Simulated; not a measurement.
# NbW under changes of volume

One of the cells (19.235 Å³/atom); the others are scaled copies at fixed shape and fractional positions:

```
Nb W
1.0
     0.00000    2.67934    2.67934
     2.67934    0.00000    2.67934
     2.67934    2.67934    0.00000
Nb W
1 1
Direct
  0.00000 0.00000 0.00000
  0.50000 0.50000 0.50000
```

The cell was built by a generator and needn't be a form met in nature.

* Program: an electronic-structure code
* Functional: PBE
* Potentials or basis: all-electron LAPW, scalar-relativistic
* Cutoff: 295 eV (chosen from the basis error)
* Basis error allowed: 0.0005 eV/atom
* k mesh: 9 × 9 × 9
* Occupations: fermi-dirac, width 0.05 eV
* Spin: no spin polarisation

| volume (Å³/atom) | energy over the lowest point (meV/atom) | pressure (GPa) |
| --- | --- | --- |
| 18.081 | 39.74 | 11.9 |
| 18.465 | 16.77 | 7.5 |
| 18.850 | ? | ? |
| 19.235 | 0.00 | -0.1 |
| 19.619 | 4.28 | -3.3 |
| 20.004 | 15.92 | -6.2 |
| 20.389 | 34.18 | -8.8 |

Q: What does the run at 18.850 Å³/atom give?

A: Energy over the lowest point 3.86 meV/atom; pressure 3.5 GPa.

Worked out: A Birch-Murnaghan fit of order 3 (a polynomial in V^(-2/3)) to the other rows has its minimum at 19.22 Å³/atom with B0 = V·E''(V) = 170 GPa and B' = 4.3. It gives 3.84 meV/atom at 18.850 Å³/atom, against the run's 3.86, and -dE/dV = 3.4 GPa, against 3.5.

Energies are extrapolated to zero smearing.

Run times: 7 timed runs behind this (PBE single point; inputs of 2 atoms) took 18 s of wall time each, on one thread of Arm Neoverse V2. Launch command: `dft run input.yaml --threads 1 --pin off --max-ram 3072MiB --backend cpu --events-out ev --progress --plain --runs-dir out`. The hosts were shared, so the times are rough. The program was a development build.
